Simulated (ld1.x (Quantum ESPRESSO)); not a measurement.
# A TM potential for vanadium, from input to tests, part 2 of 2

Do these settings give a usable potential? It is generated, then checked for transferability, scattering, ghosts and hardness.

ld1.x (Quantum ESPRESSO) 7.5; LDA (PZ), scalar-relativistic. The steps go on from the part before.

### 3 Transferability test

Contents of V.test.in:

```
 &input
   title='V', zed=23., rel=1, dft='PZ', iswitch=2,
   config='[Ar] 3d3 4s1 4p1'
 /
 &test
   file_pseudo='V.UPF', nconf=10,
   configts(1)='3d3 4s1 4p1',
   configts(2)='3d3 4s2 4p0',
   configts(3)='3d3 4s1 4p0',
   configts(4)='3d3 4s0 4p0',
   configts(5)='3d3 4s0 4p1',
   configts(6)='3d4 4s1 4p0',
   configts(7)='3d3 4s0 4p2',
   configts(8)='3d1 4s0 4p0',
   configts(9)='3d3 4s1 4p1', lsdts(9)=1,
   configts(10)='3d3 4s2 4p0', lsdts(10)=1
 /
```

Command:

```sh
$ ld1.x < V.test.in > V.test.out
```

V.test.out, the pseudopotential blocks, each with the warnings that came before it:

```text
     ---------------------- Testing the pseudopotential ----------------------

     V
     scalar relativistic calculation

     atomic number is 23.00   valence charge is  5.00
     dft =PZ   lsd =0 sic =0 latt =0  beta=0.20 tr2=1.0E-14
     mesh =1181 r(mesh) = 100.93793 xmin = -7.00 dx = 0.01250

     n l     nl             e AE (Ry)        e PS (Ry)    De AE-PS (Ry)
     3 2     3D   1( 3.00)       -0.49350       -0.49350        0.00000
     1 0     4S   1( 1.00)       -0.41904       -0.41904        0.00000
     2 1     4P   1( 1.00)       -0.16168       -0.16168       -0.00000

     eps = 6.6E-15  iter = 17

     Etot =   -1893.865874 Ry,    -946.932937 Ha,  -25767.357893 eV
     Etotps =   -11.376344 Ry,      -5.688172 Ha,    -154.783049 eV

     Ekin =      19.760634 Ry,       9.880317 Ha,     268.857125 eV
     Encl =     -38.947861 Ry,     -19.473931 Ha,    -529.912647 eV
     Ehrt =      10.197368 Ry,       5.098684 Ha,     138.742263 eV
     Ecxc =      -2.890344 Ry,      -1.445172 Ha,     -39.325138 eV
     Epseu=       0.503859 Ry,       0.251929 Ha,       6.855347 eV

     ---------------------- End of pseudopotential test ----------------------

     ---------------------- Testing the pseudopotential ----------------------

     V
     scalar relativistic calculation

     atomic number is 23.00   valence charge is  5.00
     dft =PZ   lsd =0 sic =0 latt =0  beta=0.20 tr2=1.0E-14
     mesh =1181 r(mesh) = 100.93793 xmin = -7.00 dx = 0.01250

     n l     nl             e AE (Ry)        e PS (Ry)    De AE-PS (Ry)
     3 2     3D   1( 3.00)       -0.39543       -0.39354       -0.00190
     1 0     4S   1( 2.00)       -0.35668       -0.35738        0.00070
     2 1     4P   1( 0.00)       -0.11246       -0.11273        0.00028

     eps = 8.1E-15  iter = 14

     Etot =   -1894.116398 Ry,    -947.058199 Ha,  -25770.766454 eV
     Etotps =   -11.627084 Ry,      -5.813542 Ha,    -158.194539 eV
     dEtot_ae =      -0.250525 Ry
     dEtot_ps =      -0.250740 Ry,   Delta E=       0.000215 Ry

     Ekin =      19.337888 Ry,       9.668944 Ha,     263.105372 eV
     Encl =     -39.344076 Ry,     -19.672038 Ha,    -535.303424 eV
     Ehrt =      10.640260 Ry,       5.320130 Ha,     144.768117 eV
     Ecxc =      -2.977060 Ry,      -1.488530 Ha,     -40.504963 eV
     Epseu=       0.715903 Ry,       0.357952 Ha,       9.740360 eV

     ---------------------- End of pseudopotential test ----------------------

     ---------------------- Testing the pseudopotential ----------------------

     V
     scalar relativistic calculation

     atomic number is 23.00   valence charge is  5.00
     dft =PZ   lsd =0 sic =0 latt =0  beta=0.20 tr2=1.0E-14
     mesh =1181 r(mesh) = 100.93793 xmin = -7.00 dx = 0.01250

     n l     nl             e AE (Ry)        e PS (Ry)    De AE-PS (Ry)
     3 2     3D   1( 3.00)       -0.94936       -0.94656       -0.00280
     1 0     4S   1( 1.00)       -0.82069       -0.81973       -0.00096
     2 1     4P   1( 0.00)       -0.51586       -0.51542       -0.00044

     eps = 2.5E-16  iter = 14

     Etot =   -1893.532739 Ry,    -946.766369 Ha,  -25762.825365 eV
     Etotps =   -11.043274 Ry,      -5.521637 Ha,    -150.251399 eV
     dEtot_ae =       0.333135 Ry
     dEtot_ps =       0.333070 Ry,   Delta E=       0.000065 Ry

     Ekin =      19.791793 Ry,       9.895896 Ha,     269.281057 eV
     Encl =     -36.860198 Ry,     -18.430099 Ha,    -501.508539 eV
     Ehrt =       8.188414 Ry,       4.094207 Ha,     111.409050 eV
     Ecxc =      -2.630710 Ry,      -1.315355 Ha,     -35.792638 eV
     Epseu=       0.467427 Ry,       0.233714 Ha,       6.359672 eV

     ---------------------- End of pseudopotential test ----------------------

     Warning: n=2, l=1 expected 0 nodes, found 1
     ---------------------- Testing the pseudopotential ----------------------

     V
     scalar relativistic calculation

     atomic number is 23.00   valence charge is  5.00
     dft =PZ   lsd =0 sic =0 latt =0  beta=0.20 tr2=1.0E-14
     mesh =1181 r(mesh) = 100.93793 xmin = -7.00 dx = 0.01250

     n l     nl             e AE (Ry)        e PS (Ry)    De AE-PS (Ry)
     3 2     3D   1( 3.00)       -1.58646       -1.58127       -0.00518  !
     1 0     4S   1( 0.00)       -1.31493       -1.30665       -0.00828  !
     2 1     4P   1( 0.00)       -0.95100       -0.95100        0.00000

     eps = 1.6E-17  iter = 12

     Etot =   -1892.463673 Ry,    -946.231837 Ha,  -25748.279986 eV
     Etotps =    -9.977754 Ry,      -4.988877 Ha,    -135.754254 eV
     dEtot_ae =       1.402200 Ry
     dEtot_ps =       1.398591 Ry,   Delta E=       0.003610 Ry

     Ekin =      20.369578 Ry,      10.184789 Ha,     277.142223 eV
     Encl =     -33.994580 Ry,     -16.997290 Ha,    -462.519828 eV
     Ehrt =       5.935845 Ry,       2.967923 Ha,      80.761287 eV
     Ecxc =      -2.288596 Ry,      -1.144298 Ha,     -31.137937 eV

     ---------------------- End of pseudopotential test ----------------------

     ---------------------- Testing the pseudopotential ----------------------

     V
     scalar relativistic calculation

     atomic number is 23.00   valence charge is  5.00
     dft =PZ   lsd =0 sic =0 latt =0  beta=0.20 tr2=1.0E-14
     mesh =1181 r(mesh) = 100.93793 xmin = -7.00 dx = 0.01250

     n l     nl             e AE (Ry)        e PS (Ry)    De AE-PS (Ry)
     3 2     3D   1( 3.00)       -1.03469       -1.03682        0.00214
     1 0     4S   1( 0.00)       -0.87336       -0.87174       -0.00162
     2 1     4P   1( 1.00)       -0.56350       -0.56239       -0.00111

     eps = 7.6E-15  iter = 34

     Etot =   -1893.225740 Ry,    -946.612870 Ha,  -25758.648432 eV
     Etotps =   -10.736792 Ry,      -5.368396 Ha,    -146.081499 eV
     dEtot_ae =       0.640134 Ry
     dEtot_ps =       0.639552 Ry,   Delta E=       0.000582 Ry

     Ekin =      20.244773 Ry,      10.122386 Ha,     275.444166 eV
     Encl =     -36.438331 Ry,     -18.219166 Ha,    -495.768751 eV
     Ehrt =       7.845122 Ry,       3.922561 Ha,     106.738317 eV
     Ecxc =      -2.553928 Ry,      -1.276964 Ha,     -34.747966 eV
     Epseu=       0.165573 Ry,       0.082786 Ha,       2.252735 eV

     ---------------------- End of pseudopotential test ----------------------

     ---------------------- Testing the pseudopotential ----------------------

     V
     scalar relativistic calculation

     atomic number is 23.00   valence charge is  5.00
     dft =PZ   lsd =0 sic =0 latt =0  beta=0.20 tr2=1.0E-14
     mesh =1181 r(mesh) = 100.93793 xmin = -7.00 dx = 0.01250

     n l     nl             e AE (Ry)        e PS (Ry)    De AE-PS (Ry)
     3 2     3D   1( 4.00)       -0.19306       -0.18667       -0.00639  !
     1 0     4S   1( 1.00)       -0.29749       -0.29934        0.00185
     2 1     4P   1( 0.00)       -0.08375       -0.08569        0.00194

     eps = 3.5E-15  iter = 23

     Etot =   -1894.076606 Ry,    -947.038303 Ha,  -25770.225050 eV
     Etotps =   -11.581667 Ry,      -5.790834 Ha,    -157.576611 eV
     dEtot_ae =      -0.210732 Ry
     dEtot_ps =      -0.205323 Ry,   Delta E=      -0.005409 Ry

     Ekin =      22.311280 Ry,      11.155640 Ha,     303.560429 eV
     Encl =     -42.487183 Ry,     -21.243591 Ha,    -578.067568 eV
     Ehrt =      11.517554 Ry,       5.758777 Ha,     156.704311 eV
     Ecxc =      -3.210010 Ry,      -1.605005 Ha,     -43.674405 eV
     Epseu=       0.286690 Ry,       0.143345 Ha,       3.900622 eV

     ---------------------- End of pseudopotential test ----------------------

     ---------------------- Testing the pseudopotential ----------------------

     V
     scalar relativistic calculation

     atomic number is 23.00   valence charge is  5.00
     dft =PZ   lsd =0 sic =0 latt =0  beta=0.20 tr2=1.0E-14
     mesh =1181 r(mesh) = 100.93793 xmin = -7.00 dx = 0.01250

     n l     nl             e AE (Ry)        e PS (Ry)    De AE-PS (Ry)
     3 2     3D   1( 3.00)       -0.58043       -0.58424        0.00382
     1 0     4S   1( 0.00)       -0.47070       -0.47033       -0.00038
     2 1     4P   1( 2.00)       -0.20038       -0.20019       -0.00019

     eps = 4.1E-15  iter = 14

     Etot =   -1893.601921 Ry,    -946.800960 Ha,  -25763.766630 eV
     Etotps =   -11.112482 Ry,      -5.556241 Ha,    -151.193014 eV
     dEtot_ae =       0.263953 Ry
     dEtot_ps =       0.263863 Ry,   Delta E=       0.000090 Ry

     Ekin =      20.201742 Ry,      10.100871 Ha,     274.858704 eV
     Encl =     -38.562832 Ry,     -19.281416 Ha,    -524.674059 eV
     Ehrt =       9.820898 Ry,       4.910449 Ha,     133.620125 eV
     Ecxc =      -2.822190 Ry,      -1.411095 Ha,     -38.397847 eV
     Epseu=       0.249900 Ry,       0.124950 Ha,       3.400063 eV

     ---------------------- End of pseudopotential test ----------------------

     Warning: n=1, l=0 expected 0 nodes, found 1
     ---------------------- Testing the pseudopotential ----------------------

     V
     scalar relativistic calculation

     atomic number is 23.00   valence charge is  5.00
     dft =PZ   lsd =0 sic =0 latt =0  beta=0.20 tr2=1.0E-14
     mesh =1181 r(mesh) = 100.93793 xmin = -7.00 dx = 0.01250

     n l     nl             e AE (Ry)        e PS (Ry)    De AE-PS (Ry)
     3 2     3D   1( 1.00)       -4.07534       -3.94905       -0.12630  !
     1 0     4S   1( 0.00)       -2.85319       -3.34601        0.49282  !
     2 1     4P   1( 0.00)       -2.34067       -2.34067        0.00000

     eps = 8.4E-16  iter =  7

     Etot =   -1886.929929 Ry,    -943.464965 Ha,  -25672.989564 eV
     Etotps =    -4.512014 Ry,      -2.256007 Ha,     -61.389081 eV
     dEtot_ae =       6.935944 Ry
     dEtot_ps =       6.864330 Ry,   Delta E=       0.071614 Ry

     Ekin =       8.206829 Ry,       4.103414 Ha,     111.659594 eV
     Encl =     -12.850494 Ry,      -6.425247 Ha,    -174.839877 eV
     Ehrt =       0.751941 Ry,       0.375971 Ha,      10.230683 eV
     Ecxc =      -0.620290 Ry,      -0.310145 Ha,      -8.439482 eV

     ---------------------- End of pseudopotential test ----------------------

     ---------------------- Testing the pseudopotential ----------------------

     V
     scalar relativistic calculation

     atomic number is 23.00   valence charge is  5.00
     dft =PZ   lsd =1 sic =0 latt =0  beta=0.20 tr2=1.0E-14
     mesh =1181 r(mesh) = 100.93793 xmin = -7.00 dx = 0.01250

     n l     nl             e AE (Ry)        e PS (Ry)    De AE-PS (Ry)
     3 2     3D   1( 3.00)       -0.54172       -0.59542        0.05370  !
     1 0     4S   1( 1.00)       -0.45546       -0.45482       -0.00064
     2 1     4P   1( 1.00)       -0.18646       -0.18437       -0.00209
     3 2     3D   2( 0.00)       -0.34403       -0.10321       -0.24082  !
     1 0     4S   2( 0.00)       -0.28299       -0.20033       -0.08266  !
     2 1     4P   2( 0.00)       -0.06430       -0.03996       -0.02433  !

     eps = 8.3E-15  iter = 15

     Etot =   -1894.069170 Ry,    -947.034585 Ha,  -25770.123875 eV
     Etotps =   -11.820792 Ry,      -5.910396 Ha,    -160.830074 eV
     dEtot_ae =      -0.203296 Ry
     dEtot_ps =      -0.444448 Ry,   Delta E=       0.241152 Ry

     Ekin =      20.460403 Ry,      10.230202 Ha,     278.377969 eV
     Encl =     -39.897090 Ry,     -19.948545 Ha,    -542.827559 eV
     Ehrt =      10.488659 Ry,       5.244330 Ha,     142.705481 eV
     Ecxc =      -3.415934 Ry,      -1.707967 Ha,     -46.476151 eV
     Epseu=       0.543169 Ry,       0.271584 Ha,       7.390185 eV

     ---------------------- End of pseudopotential test ----------------------

     ---------------------- Testing the pseudopotential ----------------------

     V
     scalar relativistic calculation

     atomic number is 23.00   valence charge is  5.00
     dft =PZ   lsd =1 sic =0 latt =0  beta=0.20 tr2=1.0E-14
     mesh =1181 r(mesh) = 100.93793 xmin = -7.00 dx = 0.01250

     n l     nl             e AE (Ry)        e PS (Ry)    De AE-PS (Ry)
     3 2     3D   1( 3.00)       -0.45092       -0.51303        0.06211  !
     1 0     4S   1( 1.00)       -0.37587       -0.38140        0.00553  !
     2 1     4P   1( 0.00)       -0.12153       -0.12387        0.00234
     3 2     3D   2( 0.00)       -0.29191       -0.08757       -0.20434  !
     1 0     4S   2( 1.00)       -0.32800       -0.31006       -0.01794  !
     2 1     4P   2( 0.00)       -0.10093       -0.09610       -0.00483

     eps = 6.1E-15  iter = 14

     Etot =   -1894.236068 Ry,    -947.118034 Ha,  -25772.394650 eV
     Etotps =   -11.957903 Ry,      -5.978951 Ha,    -162.695552 eV
     dEtot_ae =      -0.370195 Ry
     dEtot_ps =      -0.581558 Ry,   Delta E=       0.211363 Ry

     Ekin =      20.302435 Ry,      10.151218 Ha,     276.228703 eV
     Encl =     -40.328796 Ry,     -20.164398 Ha,    -548.701228 eV
     Ehrt =      10.792734 Ry,       5.396367 Ha,     146.842623 eV
     Ecxc =      -3.373106 Ry,      -1.686553 Ha,     -45.893446 eV
     Epseu=       0.648831 Ry,       0.324416 Ha,       8.827796 eV

     ---------------------- End of pseudopotential test ----------------------
```

Excitation and ionisation energies from 3d3 4s1 4p1, with the error of the potential. Spin-polarised rows fill open shells by Hund's rule and count from the unpolarised reference. A star marks tests that logged a warning. The frozen-core shift comes from a second all-electron run, not shown, with the core orbitals held at their reference shape; it is that run's ΔE less the relaxed one.

| valence configuration | charge | ΔE all-electron (eV) | error AE − PS (meV) | frozen-core shift (meV) |
| --- | --- | --- | --- | --- |
| 3d3 4s2 4p0 | 0 | -3.409 | +2.9 | +0.3 |
| 3d3 4s1 4p0 | +1 | 4.533 | +0.9 | +0.7 |
| 3d3 4s0 4p0 * | +2 | 19.078 | +49 | +8.2 |
| 3d3 4s0 4p1 | +1 | 8.709 | +7.9 | +2.0 |
| 3d4 4s1 4p0 | 0 | -2.867 | -74 | +86 |
| 3d3 4s0 4p2 | 0 | 3.591 | +1.2 | +0.7 |
| 3d1 4s0 4p0 * | +4 | 94.368 | +974 | +2729 |
| 3d3 4s1 4p1 (spin-polarised) | 0 | -2.766 | +3281 | +2.4 |
| 3d3 4s2 4p0 (spin-polarised) | 0 | -5.037 | +2876 | +6.6 |

### 4 Does it scatter like the atom?

Taken from the files of the generation run. The phase is arctan(r·u′/u) with u = r·R, unwrapped, with energies in Ry. A pole is an energy at which the radial function vanishes at the test radius. The pseudo phase is shifted by a multiple of π to meet the all-electron one at the reference energy. Levels narrower than the energy grid can be missing from the poles. Where the grid stepped over a known ghost or core level, its pole and its step of π were put in at the level's energy. The last column is the largest difference on the grid between −1 and +1 Ry.

| channel | radius (bohr) | reference (Ry) | poles AE | poles PS | window around the reference with phases within 0.05 rad (Ry) | largest difference near zero (rad) |
| --- | --- | --- | --- | --- | --- | --- |
| s | 3.52 | -0.42 | 0.28, 4.53 | 0.27, 3.36 | below 1.2 | 0.018 |
| p | 3.52 | -0.16 | 0.91 | -1.46, 0.91, 4.84 | -1.4 to 2.3 | 0.002 |
| d | 3.52 | -0.49 | -0.44, 2.06 | -0.44, 2.41 | below 0.3 | 0.292 |

Phases (rad) along the scan:

```csv
E (Ry),d AE,d PS,p AE,p PS
-2.00,1.368,1.368,1.346,4.484
-1.52,1.336,1.337,1.302,4.416
-1.04,1.276,1.277,1.218,1.222
-0.56,0.563,0.571,0.985,0.987
-0.08,-1.913,-1.902,-0.378,-0.377
0.40,-2.312,-2.237,-1.366,-1.365
0.88,-3.885,-3.594,-1.563,-1.562
1.36,-4.503,-4.412,-1.667,-1.668
1.84,-4.667,-4.608,-1.777,-1.784
2.32,-4.758,-4.699,-2.005,-2.049
2.80,-4.845,-4.764,-3.157,-3.526
3.28,-4.990,-4.827,-4.319,-4.406
3.76,-5.580,-4.918,-4.538,-4.578
4.24,-7.335,-5.127,-4.624,-4.653
4.72,-7.657,-6.229,-4.674,-4.702
```

### 5 Plane-wave convergence, by spherical Bessel functions

This step uses the generator's waves and projectors in a separate script. Basis: spherical Bessel functions vanishing at 20 bohr, q² up to the cutoff; potential fixed at the reference.

All-electron valence levels (Ry): 4s -0.4190, 4p -0.1617, 3d -0.4935. The lowest levels of each channel (Ry) by cutoff; the last column sums, over occupied levels, occupation times the distance from the level at 400 Ry. A positive value at high cutoff is not a bound level.

```
cutoff (Ry)     s #1     s #2     p #1     p #2     d #1    f #1  Σ f·Δε (mRy)
          8  -1.4023  -0.4140  -0.1616   0.0232   0.0147  0.0911        1529.8
         15  -4.2901  -0.4188  -0.1617   0.0227   0.0004  0.0911        1482.0
         25  -5.8545  -0.4190  -0.9408  -0.1617  -0.2337  0.0911         779.4
         40  -6.1849  -0.4190  -1.4208  -0.1617  -0.4778  0.0911          47.0
         50  -6.1879  -0.4190  -1.4548  -0.1617  -0.4923  0.0911           3.6
         55  -6.1881  -0.4190  -1.4557  -0.1617  -0.4931  0.0911           1.2
         60  -6.1884  -0.4190  -1.4557  -0.1617  -0.4933  0.0911           0.6
         80  -6.1893  -0.4190  -1.4562  -0.1617  -0.4934  0.0911           0.4
        400  -6.1897  -0.4190  -1.4565  -0.1617  -0.4935  0.0911           0.0
```

The sum stays within 10 mRy from 50 Ry and within 1 mRy from 60 Ry. The sum leaves out empty levels, which can need more. Ghost test: ghost states, bound below the all-electron valence or empty levels of the same l: s at -84.2 eV, p at -19.8 eV.

### 6 What came out

What follows sums up all 2 parts.

```
                                                quantity                                                      value
               cutoffs for 10 and 1 mRy, occupied levels                                            50 Ry and 60 Ry
                                            bound ghosts                             s at -84.21 eV, p at -19.82 eV
         largest test error (AE − PS), unpolarised tests  +974 meV, for 3d1 4s0 4p0 (one of 2 tests with a warning)
largest phase difference near zero energy, channels read                                                  0.292 rad
```

In words: It has a bound ghost (s, p), a state that the atom doesn't have, and that rules the file out. The worst unpolarised test, 3d1 4s0 4p0, is off by 974 meV on 94.4 eV; by total energies transferability rates as poor. That test lies far up in energy; among those under 40 eV, nearer to bonding, the largest error is 74 meV. The spin-polarised tests miss by far more, up to 3281 meV (3d3 4s1 4p1). By its cutoff, 50 Ry for the looser tolerance, it is of middling hardness. The slowest occupied level is 3d: taken alone it needs 55 Ry to come within 1 mRy, against 12 Ry for 4s. Of the channels read, d scatters worst near zero energy, by up to 0.29 rad. The pseudo curves have a pole with no partner nearby in the atom's: p at -1.46 Ry. These are tests on the free atom; a crystal test is still owed.

Cost: the calculation behind this took 2.8 s on one thread (processor not recorded).
